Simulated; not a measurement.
**C₃GaN₃: inputs that go wrong**

Aim: try 3 inputs for C₃GaN₃ as typed, read how each ends, and find what has to change.

Program: an electronic-structure code, Gaussian basis. Level of theory: the settings change from run to run. These are calculated values, not measurements.

### 1 The relaxed structure

The structure was relaxed beforehand with PBE0-D4 in a triple-zeta def2 set.

SMILES `N#[C][Ga]([C]#N)[C]#N`, 7 atoms, charge 0, spin multiplicity 1.

Atoms are counted from 1 here; the program's logs count them from 0.

Bond lengths: N1–C2 1.152 Å, C2–Ga3 1.909 Å, Ga3–C4 1.909 Å, Ga3–C6 1.909 Å, C4–N5 1.152 Å, C6–N7 1.152 Å. Angles: N1–C2–Ga3 180.0°, C2–Ga3–C4 120.0°, C2–Ga3–C6 120.0°, C4–Ga3–C6 120.0°, Ga3–C4–N5 180.0°, Ga3–C6–N7 180.0°.

### 2 Try 1

Input file in.yaml:

```yaml
crystal:
  periodic: [false, false, false]
  atoms:
    - {symbol: N, position_ang: [0.950186, -2.511045, 1.471590]}
    - {symbol: C, position_ang: [0.592679, -1.566301, 0.917560]}
    - {symbol: Ga, position_ang: [0.000291, -0.000203, -0.000325]}
    - {symbol: C, position_ang: [-1.275250, -0.146657, -1.413702]}
    - {symbol: N, position_ang: [-2.045429, -0.234730, -2.265972]}
    - {symbol: C, position_ang: [0.682988, 1.712684, 0.495690]}
    - {symbol: N, position_ang: [1.094535, 2.746242, 0.795169]}
basis:
  gaussian: {orbitals: def2-TZVP, fitting: {mean_field: cc-pVTZ-jkfit}, nuclear_model: gaussian}
magnetization: {spin_polarized: true, initial_magnetization: 1}
hamiltonian: {xc: {name: B3LYP}}
accuracy: high
output: {forces: true}
```

The run is started by

```console
$ dft run in.yaml --threads 4 --pin off --events-out ev --progress --plain --max-ram 10444MiB
```

The program printed:

```text
Error: a molecule whose nuclei and cores have a total charge of 70 cannot have a net charge of 0 together with 1 unpaired electrons
```

Wall time 0.05 s (4 threads of AMD EPYC 7R43, shared host).

What is wrong: The program refused the input. The number of unpaired electrons doesn't fit the electron count. Cure: make charge and initial_magnetization agree: an even electron count takes an even number of unpaired electrons.

### 3 Try 2

Input file in.yaml:

```yaml
crystal:
  periodic: [false, false, false]
  atoms:
    - {symbol: N, position_ang: [0.950186, -2.511045, 1.471590]}
    - {symbol: C, position_ang: [0.592679, -1.566301, 0.917560]}
    - {symbol: Ga, position_ang: [0.000291, -0.000203, -0.000325]}
    - {symbol: C, position_ang: [-1.275250, -0.146657, -1.413702]}
    - {symbol: N, position_ang: [-2.045429, -0.234730, -2.265972]}
    - {symbol: C, position_ang: [0.682988, 1.712684, 0.495690]}
    - {symbol: N, position_ang: [1.094535, 2.746242, 0.795169]}
basis:
  gaussian: {orbitals: def2-TZVPD}
hamiltonian: {xc: {name: wB97M-V}, dispersion: d4}
output: {forces: true}
```

The command is unchanged.

The program printed:

```text
Error: invalid value for `hamiltonian.dispersion`: no damping is tabulated for this functional; type it, or the functional that lends it
```

Wall time 0.05 s (4 threads of AMD EPYC 7R43, shared host).

Diagnosis: The program refused the input. The dispersion term doesn't go with the functional. Cure: leave the dispersion key out, since this functional holds its own nonlocal correlation.

### 4 Try 3

Input file in.yaml:

```yaml
crystal:
  periodic: [false, false, false]
  atoms:
    - {symbol: N, position_ang: [0.925548, -2.509434, 1.444819]}
    - {symbol: C, position_ang: [0.547457, -1.545010, 0.927064]}
    - {symbol: Ga, position_ang: [-0.023820, 0.016275, -0.001604]}
    - {symbol: C, position_ang: [-1.287543, -0.153778, -1.400998]}
    - {symbol: N, position_ang: [-2.053680, -0.235376, -2.267245]}
    - {symbol: C, position_ang: [0.657392, 1.732696, 0.466355]}
    - {symbol: N, position_ang: [1.096279, 2.725162, 0.764562]}
basis:
  gaussian: {orbitals: cc-pVDZ}
hamiltonian: {xc: {name: TPSS}}
output: {forces: true}
```

Launched as before.

The program printed:

```text
Error: YAML parse error: error: line 13 column 19: hamiltonian.xc: no functional is named "TPSS"; the names, which are not case-sensitive, are SVWN5, SPW92, PBE, PBE0, PBEsol, revPBE, revPBE0, RPBE, rPW86-PBE, HSE06, wPBEh, LC-wPBE, HISS, HF, BLYP, B3LYP, B3LYP5, BHLYP, CAM-B3LYP, r2SCAN, r2SCANh, r2SCAN0, r2SCAN50, B97, wB97, wB97X, wB97X-V, B97M-V, wB97M-V, B2PLYP, B2GP-PLYP, PBE0-DH, PBE-QIDH
  --> <input>:13:19
   |
11 | basis:
12 |   gaussian: {orbitals: cc-pVDZ}
13 | hamiltonian: {xc: {name: TPSS}}
   |                   ^ hamiltonian.xc: no functional is named "TPSS"; the names, which are not case-sensitive, are SVWN5, SPW92, PBE, PBE0, PBEsol, revPBE, revPBE0, RPBE, rPW86-PBE, HSE06, wPBEh, LC-wPBE, HISS, HF, BLYP, B3LYP, B3LYP5, BHLYP, CAM-B3LYP, r2SCAN, r2SCANh, r2SCAN0, r2SCAN50, B97, wB97, wB97X, wB97X-V, B97M-V, wB97M-V, B2PLYP, B2GP-PLYP, PBE0-DH, PBE-QIDH
14 | output: {forces: true}
   |
```

It took 0.05 s on 4 threads of AMD EPYC 7R43, shared host.

**Diagnosis.** Refused before any calculation. The method's name isn't one that the program takes here. Its coordinates are also moved off the relaxed structure. To mend it, name a functional that the program knows.

### 5 How the tries ended

```
try               level    ended                                                            cause    time
  1     B3LYP/def2-TZVP  refused  the number of unpaired electrons doesn't fit the electron count  0.05 s
  2  wB97M-V/def2-TZVPD  refused               the dispersion term doesn't go with the functional  0.05 s
  3        TPSS/cc-pVDZ  refused          the method's name isn't one that the program takes here  0.05 s
```

In words: 3 refused. A refusal costs next to no computing time.
